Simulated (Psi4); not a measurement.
**UPBE/6-311+G(d,p) run of C2H2ClSi (SMILES [C]#C[SiH2]Cl)**

Aim: the energy change on altering one bond length of C2H2ClSi at UPBE/6-311+G**, from 2 runs. 

Program for the calculation: Psi4 1.11.

1 further run of the same task is left out (set aside as unsound or not needed).

### 1 The system as given

C2H2ClSi has 6 atoms, charge 0, and is taken as a doublet. As SMILES, `[C]#C[SiH2]Cl`. Geometry: relaxed at PBE0-D4/def2-TZVP.

Bond lengths: C1–C2 1.212 Å, C2–Si3 1.820 Å, Si3–Cl4 2.045 Å, Si3–H5 1.477 Å, Si3–H6 1.477 Å. Angles: C1–C2–Si3 178.6°, C2–Si3–Cl4 109.3°, C2–Si3–H5 109.2°, C2–Si3–H6 109.2°, Cl4–Si3–H5 108.7°, Cl4–Si3–H6 108.7°, H5–Si3–H6 111.7°.

### 2 A single-point energy at UPBE/6-311+G(d,p)

The input, job.dat:

```
memory 1600 MB

molecule {
  0 2
  C      0.868400    -2.059200     1.138400
  C      0.473000    -1.050800     0.595000
  Si    -0.084700     0.485400    -0.206000
  Cl    -1.795500     0.115200    -1.263900
  H      0.959500     0.950800    -1.141600
  H     -0.378700     1.494700     0.831900
  symmetry c1
  no_reorient
  no_com
}

set globals {
  basis                6-311+G**
  reference            uks
  puream               true
  e_convergence        1e-09
  d_convergence        1e-08
  scf_type             pk
  dft_radial_points    99
  dft_spherical_points 590
  maxiter              200
}

result, w = energy('pbe', return_wfn=True)
oeprop(w, 'MULLIKEN_CHARGES', 'DIPOLE', 'LOWDIN_CHARGES', title='PBE')
```

Run with:

```console
$ psi4 -i job.dat -o job.out -n 1
```

job.out:

```text
[...]
  Running in c1 symmetry.
[...]
  Nuclear repulsion =  166.882499206048294
[...]
  Multiplicity = 2
[...]
  Nalpha       = 23
  Nbeta        = 22
[...]
    Number of basis functions: 116
[...]
   @UKS iter   1:  -825.79944619098683    3.15741e-01   8.47023e-03 DIIS/ADIIS
[...]
   @UKS iter  18:  -826.56503763730234   -4.66116e-12   7.66862e-09 DIIS
[...]
   @S^2 Observed:                7.706922150E-01
[...]
    Orbital Energies [Eh]
    ---------------------
    Alpha Occupied:
       1A   -100.699568     2A    -65.452833     3A     -9.962371
       4A     -9.906762     5A     -9.193925     6A     -7.018066
       7A     -7.010810     8A     -7.010285     9A     -5.108912
      10A     -3.521467    11A     -3.518753    12A     -3.516874
      13A     -0.774316    14A     -0.713393    15A     -0.539575
      16A     -0.417231    17A     -0.373312    18A     -0.364712
      19A     -0.352965    20A     -0.302748    21A     -0.297469
      22A     -0.289452    23A     -0.283485
    Alpha Virtual:
      24A     -0.077779    25A     -0.058289    26A     -0.020852
[...]
  @UKS Final Energy:  -826.56503763730234
   => Energetics <=
    Nuclear Repulsion Energy =            166.8824992060482941
    One-Electron Energy =               -1471.3453158068998619
    Two-Electron Energy =                 538.1200764367724787
    DFT Exchange-Correlation Energy =     -60.2222974732233496
    Empirical Dispersion Energy =           0.0000000000000000
    VV10 Nonlocal Energy =                  0.0000000000000000
    Total Energy =                       -826.5650376373023391
[...]
 Multipole Moments:
 ------------------------------------------------------------------------------------
     Multipole            Electronic (a.u.)      Nuclear  (a.u.)        Total (a.u.)
 ------------------------------------------------------------------------------------
 L = 1.  Multiply by 2.5417464519 to convert [e a0] to [Debye]
 Dipole X            :         43.9456943          -43.6150679            0.3306263
 Dipole Y            :         14.3825092          -14.0983018            0.2842075
 Dipole Z            :         27.1308837          -26.9845332            0.1463505
 Magnitude           :                                                    0.4598979
[...]
  Mulliken Charges: (a.u.)
   Center  Symbol    Alpha    Beta     Spin     Total
       1     C     3.38662  2.49467  0.89195  0.11871
       2     C     3.17971  3.11434  0.06538 -0.29405
       3    SI     6.82088  6.79251  0.02837  0.38661
       4    CL     8.56232  8.54838  0.01394 -0.11070
       5     H     0.52520  0.52507  0.00013 -0.05026
       6     H     0.52527  0.52503  0.00024 -0.05030
   Total alpha = 23.00000, Total beta = 22.00000, Total charge = -0.00000
  Lowdin Charges: (a.u.)
   Center  Symbol    Alpha    Beta     Spin     Total
[...]
```

It took 42 s on 1 thread of Intel Xeon Platinum 8488C (Sapphire Rapids), shared host; peak memory 0.68 GiB.

### 3 The distorted shape, same level

The input, c2h2clsi.xyz:

```xyz
6
C2H2ClSi
C      0.555167    -2.198808     1.419056
C      0.159767    -1.190408     0.875656
Si    -0.397933     0.345792     0.074656
Cl    -2.108733    -0.024408    -0.983244
H      0.959500     0.950800    -1.141600
H     -0.691933     1.355092     1.112556
```

The input, job.py:

```python
import psi4

psi4.set_memory('1600 MB')
psi4.set_num_threads(1)
psi4.core.set_output_file('output.dat', False)

with open('c2h2clsi.xyz') as f:
    atoms = ''.join(f.readlines()[2:])
molecule = psi4.geometry('0 2\n' + atoms + 'symmetry c1\nno_reorient\nno_com')

psi4.set_options({
    'basis': '6-311+G**',
    'reference': 'uks',
    'puream': True,
    'e_convergence': 1e-09,
    'd_convergence': 1e-08,
    'scf_type': 'pk',
    'dft_radial_points': 99,
    'dft_spherical_points': 590,
    'maxiter': 200,
})

energy_value, wavefunction = psi4.energy("PBE", return_wfn=True)
print('E =', round(energy_value, 9))
```

Run with:

```console
$ python job.py
```

output.dat:

```text
[...]
  Running in c1 symmetry.
[...]
  Nuclear repulsion =  165.165992383961282
[...]
  Multiplicity = 2
[...]
  Nalpha       = 23
  Nbeta        = 22
[...]
    Number of basis functions: 116
[...]
   @UKS iter   1:  -825.81198013601409    2.26891e-01   8.43833e-03 ADIIS/DIIS
[...]
   @UKS iter  20:  -826.53212343195878   -3.29692e-12   7.57427e-09 DIIS
[...]
   @S^2 Observed:                7.705996022E-01
[...]
    Orbital Energies [Eh]
    ---------------------
    Alpha Occupied:
       1A   -100.705880     2A    -65.475863     3A     -9.965684
       4A     -9.911024     5A     -9.200027     6A     -7.024275
       7A     -7.016849     8A     -7.016409     9A     -5.127240
      10A     -3.539661    11A     -3.537561    12A     -3.535788
      13A     -0.779357    14A     -0.716730    15A     -0.536676
      16A     -0.417459    17A     -0.376409    18A     -0.356551
      19A     -0.342969    20A     -0.305154    21A     -0.299087
      22A     -0.292636    23A     -0.275603
    Alpha Virtual:
      24A     -0.084685    25A     -0.078607    26A     -0.041710
[...]
  @UKS Final Energy:  -826.53212343195878
   => Energetics <=
    Nuclear Repulsion Energy =            165.1659923839612816
    One-Electron Energy =               -1467.6562798767288314
    Two-Electron Energy =                 536.0946102218978240
    DFT Exchange-Correlation Energy =     -60.1364461610890899
    Empirical Dispersion Energy =           0.0000000000000000
    VV10 Nonlocal Energy =                  0.0000000000000000
    Total Energy =                       -826.5321234319587802
[...]
 Multipole Moments:
 ------------------------------------------------------------------------------------
     Multipole            Electronic (a.u.)      Nuclear  (a.u.)        Total (a.u.)
 ------------------------------------------------------------------------------------
 L = 1.  Multiply by 2.5417464519 to convert [e a0] to [Debye]
 Dipole X            :         69.8439188          -69.6597496            0.1841691
 Dipole Y            :         25.9129851          -25.7064207            0.2065644
 Dipole Z            :          3.8861338           -3.6485623            0.2375715
 Magnitude           :                                                    0.3647292
[...]
```

On the terminal:

```text
E = -826.532123432
```

Run time: 49 s. Hardware: 1 thread of Intel Xeon Platinum 8488C (Sapphire Rapids), shared host; peak memory 0.68 GiB.

### 4 Summary of results

Level: UPBE/6-311+G**.

| quantity | value |
| --- | --- |
| first shape: total energy | -826.56504 Eh |
| first shape: dipole moment | 1.17 D |
| first shape: HOMO energy (highest over α and β) | -7.44 eV |
| first shape: LUMO energy (lowest over α and β) | -6.47 eV |
| first shape: ⟨S²⟩ | 0.771 |
| distorted shape: total energy | -826.53212 Eh |
| distorted shape: dipole moment | 0.93 D |
| distorted shape: HOMO energy (highest over α and β) | -7.32 eV |
| distorted shape: LUMO energy (lowest over α and β) | -6.55 eV |
| distorted shape: ⟨S²⟩ | 0.771 |
| energy change with the Si3–H5 bond stretched from 1.477 to 1.920 Å | 0.896 eV |

**Reading.** With the Si3–H5 bond stretched from 1.477 to 1.920 Å the energy rises by 0.90 eV (20.7 kcal/mol). The first shape isn't relaxed at this level, so the change isn't measured from a minimum.
